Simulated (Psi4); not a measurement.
**GeClF (SMILES [F][Ge][Cl]): B3LYP/STO-3G**

Aim: the vertical electron affinity of GeClF at B3LYP/STO-3G, from 2 runs. Input form: a Python script.

Program for the calculation: Psi4 1.11.

## 1. The molecule

GeClF: 3 atoms, total charge 0, spin state singlet. SMILES: `[F][Ge][Cl]`. The shape is that of a PBE0-D4/def2-TZVP optimisation.

Bond lengths: F1–Ge2 1.748 Å, Ge2–Cl3 2.180 Å. Angles: F1–Ge2–Cl3 98.3°.

## 2. A single-point energy at B3LYP/STO-3G

Contents of clfge.py:

```python
import psi4

psi4.set_memory(1600000000)
psi4.set_num_threads(1)
psi4.core.set_output_file('psi4.out', False)

m = psi4.geometry("""
0 1
F      0.110400     1.418700     0.206200
Ge    -0.762800     0.035600    -0.410300
Cl     0.641600    -1.519100     0.191000
units angstrom
symmetry c1
""")

psi4.set_options(dict(basis='STO-3G', puream=True, scf_type='pk', dft_radial_points=99, dft_spherical_points=590))

E, wfn = psi4.energy('B3LYP', return_wfn=True)
print(f'B3LYP energy: {E:.10f} Eh')
```

The run is started by

```
$ python clfge.py
```

psi4.out, cut to the lines that bear on the results:

```text
[...]
  Running in c1 symmetry.
[...]
  Nuclear repulsion =  246.377351934708940
[...]
  Multiplicity = 1
[...]
  Nalpha       = 29
  Nbeta        = 29
[...]
    Number of basis functions: 32
[...]
   @RKS iter   1: -2605.85680611044518   -1.44373e+00   3.60758e-02 ADIIS/DIIS
[...]
   @RKS iter  10: -2606.63618714609584   -5.95901e-09   4.83913e-07 DIIS
[...]
    Orbital Energies [Eh]
    ---------------------
    Doubly Occupied:
       1A   -394.092273     2A   -100.374291     3A    -47.938142
       4A    -43.587778     5A    -43.587620     6A    -43.586486
       7A    -24.372911     8A     -9.184077     9A     -6.959602
      10A     -6.950823    11A     -6.948847    12A     -5.511600
      13A     -3.738820    14A     -3.737981    15A     -3.733139
      16A     -1.087307    17A     -0.728407    18A     -0.421680
      19A     -0.319368    20A     -0.276952    21A     -0.272480
      22A     -0.235747    23A     -0.231403    24A     -0.206868
      25A     -0.182522    26A     -0.181247    27A     -0.178433
      28A     -0.169003    29A     -0.160451
[...]
  @RKS Final Energy: -2606.63618714609584
   => Energetics <=
    Nuclear Repulsion Energy =            246.3773519347089405
    One-Electron Energy =               -4140.8539621721183721
    Two-Electron Energy =                1383.2060392189425784
    DFT Exchange-Correlation Energy =     -95.3656161276285701
    Empirical Dispersion Energy =           0.0000000000000000
    VV10 Nonlocal Energy =                  0.0000000000000000
    Total Energy =                      -2606.6361871460958355
[...]
 Multipole Moments:
 ------------------------------------------------------------------------------------
     Multipole            Electronic (a.u.)      Nuclear  (a.u.)        Total (a.u.)
 ------------------------------------------------------------------------------------
 L = 1.  Multiply by 2.5417464519 to convert [e a0] to [Debye]
 Dipole X            :         -4.6265116            4.0496531           -0.5768584
 Dipole Y            :          3.1225332           -2.3583850            0.7641483
 Dipole Z            :         -0.0000000            0.0000000           -0.0000000
 Magnitude           :                                                    0.9574384
[...]
```

The script printed:

```text
B3LYP energy: -2606.6361871461 Eh
```

It took 3.6 s on 1 thread of AMD EPYC 9R45 (Zen 5), shared host; peak memory 0.32 GiB.

## 3. The doublet anion, same level

Contents of calc.py:

```python
import psi4

psi4.set_memory(1600000000)
psi4.set_num_threads(1)
psi4.set_output_file('output.dat', False)

m = psi4.geometry("""
-1 2
F      0.110400     1.418700     0.206200
Ge    -0.762800     0.035600    -0.410300
Cl     0.641600    -1.519100     0.191000
symmetry c1
""")

options = {'reference': 'uks', 'puream': True, 'scf_type': 'pk', 'dft_radial_points': 99, 'dft_spherical_points': 590, 'maxiter': 100}
psi4.set_options(options)

energy_value = psi4.energy("b3lyp/STO-3G", molecule=m)
print(f'b3lyp/STO-3G energy: {energy_value:.10f} Eh')
for k, v in sorted(psi4.core.scalar_variables().items()):
    print(f'{k:45s} {v:18.10f}')
```

The run is started by

```
$ python calc.py
```

output.dat, cut to the lines that bear on the results:

```text
[...]
  Running in c1 symmetry.
[...]
  Nuclear repulsion =  246.377351934708940
[...]
  Multiplicity = 2
[...]
  Nalpha       = 30
  Nbeta        = 29
[...]
    Number of basis functions: 32
[...]
   @UKS iter   1: -2606.03028854145577   -1.61721e+00   2.52118e-02 ADIIS/DIIS
[...]
   @UKS iter  10: -2606.51023541812310   -2.46882e-08   5.67489e-07 DIIS
[...]
   @S^2 Observed:                7.511301620E-01
[...]
    Orbital Energies [Eh]
    ---------------------
    Alpha Occupied:
       1A   -393.701391     2A   -100.051928     3A    -47.553433
       4A    -43.203792     5A    -43.202330     6A    -43.201251
       7A    -23.993961     8A     -8.873650     9A     -6.648062
      10A     -6.639700    11A     -6.639277    12A     -5.125814
      13A     -3.356880    14A     -3.351223    15A     -3.346476
      16A     -0.763304    17A     -0.450726    18A     -0.124681
      19A     -0.020386    20A      0.011519    21A      0.018501
      22A      0.050480    23A      0.064573    24A      0.113939
      25A      0.201064    26A      0.203239    27A      0.205596
      28A      0.206623    29A      0.210911    30A      0.250680
    Alpha Virtual:
[...]
  @UKS Final Energy: -2606.51023541812310
   => Energetics <=
    Nuclear Repulsion Energy =            246.3773519347089405
    One-Electron Energy =               -4160.6876453746408515
    Two-Electron Energy =                1403.5697008065146747
    DFT Exchange-Correlation Energy =     -95.7696427847052263
    Empirical Dispersion Energy =           0.0000000000000000
    VV10 Nonlocal Energy =                  0.0000000000000000
    Total Energy =                      -2606.5102354181231021
  UHF NO Occupations:
  HONO-2 :   28  A 1.9997887
  HONO-1 :   29  A 1.9996461
[...]
 Multipole Moments:
 ------------------------------------------------------------------------------------
     Multipole            Electronic (a.u.)      Nuclear  (a.u.)        Total (a.u.)
 ------------------------------------------------------------------------------------
 L = 1.  Multiply by 2.5417464519 to convert [e a0] to [Debye]
 Dipole X            :         -4.2482783            4.0496531           -0.1986252
 Dipole Y            :          2.9520220           -2.3583850            0.5936370
 Dipole Z            :         -0.0000000            0.0000000           -0.0000000
 Magnitude           :                                                    0.6259847
[...]
```

Standard output:

```text
b3lyp/STO-3G energy: -2606.5102354181 Eh
CURRENT ENERGY                                  -2606.5102354181
CURRENT REFERENCE ENERGY                        -2606.5102354181
DD SOLVATION ENERGY                                 0.0000000000
DFT FUNCTIONAL TOTAL ENERGY                     -2606.5102354181
DFT TOTAL ENERGY                                -2606.5102354181
DFT VV10 ENERGY                                     0.0000000000
DFT XC ENERGY                                     -95.7696427847
GRID ELECTRONS ALPHA                               30.0000005969
GRID ELECTRONS BETA                                29.0000006006
GRID ELECTRONS TOTAL                               59.0000011975
NUCLEAR REPULSION ENERGY                          246.3773519347
ONE-ELECTRON ENERGY                             -4160.6876453746
PCM POLARIZATION ENERGY                             0.0000000000
PE ENERGY                                           0.0000000000
SCF ITERATION ENERGY                            -2606.5102354181
SCF ITERATIONS                                     10.0000000000
SCF TOTAL ENERGY                                -2606.5102354181
TWO-ELECTRON ENERGY                              1403.5697008065
XC GRID RADIAL POINTS                              99.0000000000
XC GRID SPHERICAL POINTS                          590.0000000000
XC GRID TOTAL POINTS                           157055.0000000000
```

It took 4.2 s on 1 thread of AMD EPYC 9R45 (Zen 5), shared host; peak memory 0.31 GiB.

## 4. Summary of results

Level: B3LYP/STO-3G.

| quantity | value |
| --- | --- |
| singlet GeClF: total energy | -2606.63619 Eh |
| singlet GeClF: dipole moment | 2.43 D |
| singlet GeClF: HOMO energy | -4.37 eV |
| singlet GeClF: LUMO energy | 0.14 eV |
| singlet GeClF: HOMO–LUMO gap | 4.51 eV |
| doublet anion: total energy | -2606.51024 Eh |
| doublet anion: HOMO energy (highest over α and β) | 6.82 eV |
| doublet anion: LUMO energy (lowest over α and β) | 9.93 eV |
| doublet anion: ⟨S²⟩ | 0.751 |
| vertical electron affinity (to the doublet anion) | -3.427 eV |

**Reading.** The anion lies 3.43 eV (331 kJ/mol) above the neutral: the electron isn't bound at this level, and such a value depends on the basis. Without diffuse functions anions come out too high. In a minimal basis such a difference can be off by several eV, whatever the method. The HOMO (doublet anion) lies at positive energy, 6.82 eV, from the functional's self-interaction, a short basis or an electron that isn't bound; only total energies against the neutral tell.
